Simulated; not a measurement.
# Tl2GaPtC6N6: what a guessed cell relaxes into

The task: take a trial cell of Tl2GaPtC6N6 to zero force and stress.

Method: DFT PBE, scalar-relativistic, plane waves, PAW.

## 1. The structure to begin with

The structure is cubic, space group Fm-3m (No. 225). Conventional cell: a = 10.147 Å, b = 10.147 Å, c = 10.147 Å, α = 90.00°, β = 90.00°, γ = 90.00°. Tl (site symmetry -43m) is surrounded by 12 N at 3.63 Å and 12 C at 3.64 Å. Ga (site symmetry m-3m) is surrounded by 6 C at 1.90 Å. Pt (site symmetry m-3m) has 6 N at 2.01 Å in its first shell of neighbours. C (site symmetry 4mm) has 1 N at 1.17 Å and 1 Ga at 1.90 Å in its first shell of neighbours. N (site symmetry 4mm) is surrounded by 1 C at 1.17 Å and 1 Pt at 2.01 Å.

Structure file:

```xyz
16
Lattice="0.0000 5.0735 5.0735 5.0735 0.0000 5.0735 5.0735 5.0735 0.0000" Properties=species:S:1:pos:R:3 pbc="T T T"
Tl    2.5368    2.5368    2.5368
Tl    7.6103    7.6103    7.6103
Ga    0.0000    0.0000    0.0000
Pt    5.0735    5.0735    5.0735
C     1.8960    5.0735    5.0735
C     5.0735    1.8960    5.0735
C     5.0735    5.0735    1.8960
C     8.2510    5.0735    5.0735
C     5.0735    8.2510    5.0735
C     5.0735    5.0735    8.2510
N     3.0660    5.0735    5.0735
N     5.0735    3.0660    5.0735
N     5.0735    5.0735    3.0660
N     7.0810    5.0735    5.0735
N     5.0735    7.0810    5.0735
N     5.0735    5.0735    7.0810
```

A structure generator made this guess: cyanide-bridged rock-salt net of two metals, 2 guest cations a cell (Fm-3m, No. 225). The dimensions are guesses.

## 2. A first look at the guess

input.yaml

```yaml
crystal:
  lattice:
    - [0.0, 5.0735, 5.0735]
    - [5.0735, 0.0, 5.0735]
    - [5.0735, 5.0735, 0.0]
  atoms:
    - { symbol: Tl, position: [0.25, 0.25, 0.25] }
    - { symbol: Tl, position: [0.75, 0.75, 0.75] }
    - { symbol: Ga, position: [0.0, 0.0, 0.0] }
    - { symbol: Pt, position: [0.5, 0.5, 0.5] }
    - { symbol: C, position: [0.81314674, 0.18685326, 0.18685326] }
    - { symbol: C, position: [0.18685326, 0.81314674, 0.18685326] }
    - { symbol: C, position: [0.18685326, 0.18685326, 0.81314674] }
    - { symbol: C, position: [0.18685326, 0.81314674, 0.81314674] }
    - { symbol: C, position: [0.81314674, 0.18685326, 0.81314674] }
    - { symbol: C, position: [0.81314674, 0.81314674, 0.18685326] }
    - { symbol: "N", position: [0.69784173, 0.30215827, 0.30215827] }
    - { symbol: "N", position: [0.30215827, 0.69784173, 0.30215827] }
    - { symbol: "N", position: [0.30215827, 0.30215827, 0.69784173] }
    - { symbol: "N", position: [0.30215827, 0.69784173, 0.69784173] }
    - { symbol: "N", position: [0.69784173, 0.30215827, 0.69784173] }
    - { symbol: "N", position: [0.69784173, 0.69784173, 0.30215827] }
basis:
  ecutwfc: 420
kpoints:
  mp_grid: { grid: [4, 4, 4] }
hamiltonian:
  xc: pbe
scf:
  occupations: { method: gaussian, width: 0.1 }
  lower_state_search: "off"
output:
  forces: true
  stress: true
  eigenvalues: true
```

Run with:

```console
$ dft run input.yaml --threads 1 --pin off --max-ram 2560MiB --backend cpu --events-out ev --progress --plain --runs-dir out
```

The program printed (excerpt; [...] marks lines left out):

```text
[...]
SCF converged after 11 iterations
Free energy (F): -42989.017363 eV
[...]
E sigma→0 (E₀):  -42988.975046 eV
Entropy (-TS):   -0.084634 eV (-5.290 meV/atom)
Fermi energy:    7.784666 eV
[...]
--- Forces (eV/Å), atoms counted from 1 ---
  atom   1  Tl    -0.00000000     0.00000000     0.00000000
  atom   2  Tl    -0.00000000     0.00000000    -0.00000000
  atom   3  Ga     0.00000000    -0.00000000    -0.00000000
  atom   4  Pt     0.00000000    -0.00000000    -0.00000000
  atom   5  C      2.93321928     0.00000000    -0.00000000
  atom   6  C     -0.00000000     2.93321928     0.00000000
  atom   7  C      0.00000000    -0.00000000     2.93321928
  atom   8  C     -2.93321928    -0.00000000     0.00000000
[...]
--- Stress (GPa, compression-positive) ---
       16.614399      -0.000000      -0.000000
       -0.000000      16.614399       0.000000
        0.000000      -0.000000      16.614399
  P = ⅓ Tr σ = 16.6144 GPa (166.144 kbar)
--- Band table (eV; the first three rows and the last of 8) ---
[...]
```

Wall time 29 s (1 thread of Intel Xeon at 2.50GHz (Skylake/Cascade Lake), shared host); peak memory 0.61 GiB.

The probe gives pressure 16.6 GPa, largest force 2.93 eV/Å, gap on this mesh none (metal). A cheap, loose relaxation comes first.

## 3. Spin check on a coarse mesh

input.yaml: that of step 2 with these lines changed.

```diff
@@ -9,3 +9,3 @@
     - { symbol: Ga, position: [0.0, 0.0, 0.0] }
-    - { symbol: Pt, position: [0.5, 0.5, 0.5] }
+    - { symbol: Pt, position: [0.5, 0.5, 0.5], spin: 1.0 }
     - { symbol: C, position: [0.81314674, 0.18685326, 0.18685326] }
@@ -35 +35,4 @@
   eigenvalues: true
+  populations: true
+magnetization:
+  spin_polarized: true
```

Run with:

```console
$ dft run input.yaml --threads 1 --pin off --max-ram 2560MiB --backend cpu --events-out ev --progress --plain --runs-dir out
```

The program printed:

```text
[... 57 lines left out ...]
SCF 1 converged in 19 iterations: F = -42989.232155 eV  dr2 = 9.27e-9
SCF converged after 19 iterations
Magnetization: 1.7436 μB (56.3718 up, 54.6282 down)
Absolute magnetization: 1.8561 μB (∫|ρ↑−ρ↓|, with the PAW one-centre terms)
Spin contamination: 0.0573 ħ² per cell (⟨S²⟩ above its minimum at these occupations)
Per-site moments (μB) at R_I (Å): [(0.008224338450048205, 1.4958632511414052), (0.008224338450048226, 1.495863251141405), (0.006447300655894585, 0.78210001205325), (0.8648499652922631, 0.8280937641528751), (0.005529863408736906, 0.4826249737938751), (0.005529863408736917, 0.4826249737938751), (0.005529863408736927, 0.4826249737938751), (0.005529863408736939, 0.48262497379387503), (0.005529863408736922, 0.48262497379387503), (0.0055298634087369205, 0.48262497379387503), (0.05253939050756398, 0.4826249737938751), (0.05253939050756396, 0.4826249737938751), (0.052539390507564, 0.4826249737938751), (0.052539390507563975, 0.48262497379387503), (0.05253939050756392, 0.48262497379387503), (0.05253939050756397, 0.48262497379387503)]
Free energy (F): -42989.232155 eV
Harris-Foulkes:  -42989.232155 eV  (|F-HF|=1.17e-8)
Internal energy: -42989.185129 eV  (E = F + TS)
E sigma→0 (E₀):  -42989.208642 eV
Entropy (-TS):   -0.047026 eV (-2.939 meV/atom)
Fermi energy:    7.740767 eV
--- Per-component energies (eV) ---
  E_band       = -786.601232
  E_kinetic    = 2728.797239
  E_local      = -10973.499114  (includes V_loc(G=0)·N_el)
  E_nonlocal   = 1727.762014
  E_hartree    = 4287.639746
  E_xc         = -1430.091286
  E_vxc        = -1443.660129  (∫ρ·V_xc dr)
  E_paw        = -33132.344276  (= ΣΔE_a)
  E_vpaw       = -1401.282389  (= ΣTr[D̂ρ^β])
  E_aug_tail   = 0.000837  (compensation charges beyond the density's cutoff)
  E_ewald      = -6197.450289
  E_smearing   = -0.047026  (= −TS)
  E_closure    = 0.000000  (closes the sum)
  Σ components = -42989.232155   (vs F -42989.232155, Δ=0.00e0)
--- Forces (eV/Å), atoms counted from 1 ---
  atom   1  Tl    -0.00000000     0.00000000    -0.00000000
  atom   2  Tl    -0.00000000     0.00000000     0.00000000
  atom   3  Ga     0.00000000    -0.00000000    -0.00000000
  atom   4  Pt     0.00000000    -0.00000000    -0.00000000
  atom   5  C      3.14989945    -0.00000000    -0.00000000
  atom   6  C      0.00000000     3.14989945     0.00000000
  atom   7  C      0.00000000    -0.00000000     3.14989945
  atom   8  C     -3.14989945    -0.00000000    -0.00000000
  atom   9  C      0.00000000    -3.14989945    -0.00000000
  atom  10  C      0.00000000    -0.00000000    -3.14989945
  atom  11  N     -1.59110126     0.00000000     0.00000000
  atom  12  N      0.00000000    -1.59110126     0.00000000
  atom  13  N     -0.00000000    -0.00000000    -1.59110126
  atom  14  N      1.59110126    -0.00000000    -0.00000000
  atom  15  N      0.00000000     1.59110126     0.00000000
  atom  16  N     -0.00000000     0.00000000     1.59110126
  max |Σ_I F_I| component: 4.44e-16 eV/Å
--- Stress (GPa, compression-positive) ---
       17.661318       0.000000       0.000000
       -0.000000      17.661318      -0.000000
        0.000000      -0.000000      17.661318
  P = ⅓ Tr σ = 17.6613 GPa (176.613 kbar)
--- Band table (eV; the first three rows and the last of 16) ---
  k-point 0 ↑: bands = ["-93.8478", "-48.1936", "-48.1936", "-48.1936", "-13.1125", "-12.6962", "-12.6962", "-12.6962", "-12.6789", "-12.6789", "-8.6190", "-8.6190", "-8.1265", "-8.1265", "-8.1265", "-6.1996", "-5.4221", "-5.4221", "-5.4145", "-5.4145", "-5.4145", "-5.4120", "-5.4120", "-5.4120", "-5.4034", "-5.4034", "-3.8625", "-3.8625", "-3.6893", "-2.7588", "-2.7588", "-2.7588", "-0.7782", "-0.7782", "-0.7782", "-0.1633", "-0.1633", "-0.1633", "0.4926", "0.7478", "1.2864", "1.2864", "1.2864", "1.2913", "1.2913", "1.2913", "1.9547", "1.9547", "1.9547", "2.6696", "2.6696", "2.6696", "3.2498", "3.2498", "7.8093", "7.8093", "8.3715", "8.3715", "8.3715", "9.0439", "9.0439", "9.0439", "9.0646", "9.0646", "9.0646", "9.7940", "9.7940", "9.7940", "9.9633", "9.9633", "9.9633", "11.8633"]
  k-point 1 ↑: bands = ["-93.8478", "-48.1936", "-48.1936", "-48.1936", "-13.0676", "-12.7494", "-12.7074", "-12.7074", "-12.6677", "-12.6677", "-8.6177", "-8.6177", "-8.1265", "-8.1264", "-8.1264", "-6.0472", "-5.4208", "-5.4208", "-5.4172", "-5.4172", "-5.4162", "-5.4142", "-5.4142", "-5.4099", "-5.4072", "-5.4072", "-4.2221", "-3.9950", "-3.9950", "-2.3960", "-2.3960", "-2.2009", "-1.0088", "-0.7995", "-0.7995", "-0.4296", "-0.4296", "-0.2066", "0.2874", "0.8686", "0.9394", "0.9394", "1.3599", "1.3599", "1.3768", "1.4218", "1.8469", "1.9288", "1.9288", "2.9864", "2.9864", "3.1267", "3.4804", "3.4804", "7.6877", "7.6877", "7.8590", "8.1024", "8.1024", "8.4138", "8.8352", "8.8352", "8.9690", "9.2880", "9.2880", "9.7137", "9.7539", "9.7539", "10.1028", "10.1028", "10.1829", "11.5026"]
  k-point 2 ↑: bands = ["-93.8478", "-48.1936", "-48.1936", "-48.1936", "-12.9987", "-12.8265", "-12.7142", "-12.7142", "-12.6608", "-12.6608", "-8.6164", "-8.6164", "-8.1265", "-8.1263", "-8.1263", "-5.8398", "-5.4225", "-5.4208", "-5.4208", "-5.4190", "-5.4190", "-5.4140", "-5.4140", "-5.4128", "-5.4128", "-5.3976", "-4.6527", "-4.0935", "-4.0935", "-1.8510", "-1.8510", "-1.5613", "-1.4403", "-1.2709", "-1.2709", "-0.3955", "-0.3955", "-0.1645", "-0.0602", "0.6172", "0.6172", "0.9891", "1.4575", "1.4575", "1.5648", "1.6368", "1.6869", "1.8588", "1.8588", "3.2433", "3.2433", "3.5092", "3.7093", "3.7093", "7.3891", "7.5724", "7.5724", "7.8618", "7.8618", "8.1463", "8.4055", "8.8139", "8.8139", "9.0727", "9.0727", "9.8995", "10.0840", "10.0840", "10.3213", "10.3213", "10.5037", "10.9496"]
  k-point 7 ↓: bands = ["-93.1802", "-47.3957", "-47.3957", "-47.3957", "-12.8667", "-12.7309", "-12.6004", "-12.6004", "-12.5890", "-12.5605", "-8.6151", "-8.6079", "-8.1202", "-8.1202", "-8.1199", "-5.8757", "-5.4218", "-5.4216", "-5.4216", "-5.4208", "-5.4208", "-5.4144", "-5.4139", "-5.4060", "-5.4060", "-5.3929", "-4.3276", "-3.5417", "-3.0766", "-2.4831", "-2.4831", "-1.4505", "-1.1238", "-1.0538", "-1.0538", "-0.2208", "-0.2208", "-0.1718", "0.7067", "0.7067", "1.0887", "1.2338", "1.3641", "1.3641", "1.6685", "1.6779", "1.6779", "2.1149", "2.1149", "3.4116", "3.6061", "3.6133", "3.6133", "3.8205", "7.7029", "7.8513", "8.0733", "8.0733", "8.3012", "8.5094", "8.5891", "8.8617", "8.8617", "9.0225", "9.5465", "9.6118", "9.6759", "9.6759", "9.8331", "10.3282", "10.3282", "11.4922"]
--- Löwdin populations: 16 sites ---
  site symbol       q [e]    m [muB]
     0     Tl     12.6509     0.0205
     1     Tl     12.6509     0.0205
     2     Ga     12.6203     0.0260
     3     Pt     16.7597     0.8715
     4      C      4.0520    -0.0100
     5      C      4.0520    -0.0100
     6      C      4.0520    -0.0100
     7      C      4.0520    -0.0100
     8      C      4.0520    -0.0100
     9      C      4.0520    -0.0100
    10      N      5.2308     0.1337
    11      N      5.2308     0.1337
    12      N      5.2308     0.1337
    13      N      5.2308     0.1337
    14      N      5.2308     0.1337
    15      N      5.2308     0.1337
  spilling = 0.005595 (of n_electrons = 111.000000)
```

Run time: 97 s. Hardware: 1 thread of Intel Xeon at 2.50GHz (Skylake/Cascade Lake), shared host; peak memory 0.76 GiB.

By site:

```tsv
atom	moment in the atom's sphere (μB)	Löwdin electrons
Tl1	0.01	12.65
Tl2	0.01	12.65
Ga3	0.01	12.62
Pt4	0.86	16.76
C5	0.01	4.05
C6	0.01	4.05
C7	0.01	4.05
C8	0.01	4.05
C9	0.01	4.05
C10	0.01	4.05
N11	0.05	5.23
N12	0.05	5.23
N13	0.05	5.23
N14	0.05	5.23
N15	0.05	5.23
N16	0.05	5.23
```

The Löwdin counts miss 0.62 of the 111 electrons, which the atomic orbitals do not span, so they are no charges.

The same cell is solved with trial moments on Pt. The largest site moment that stays is 0.86 μB and the cell's total 1.74 μB. The workflow keeps spin only above 0.25 μB on a site, so spin is kept from here on.

[end of part 1 of 3]
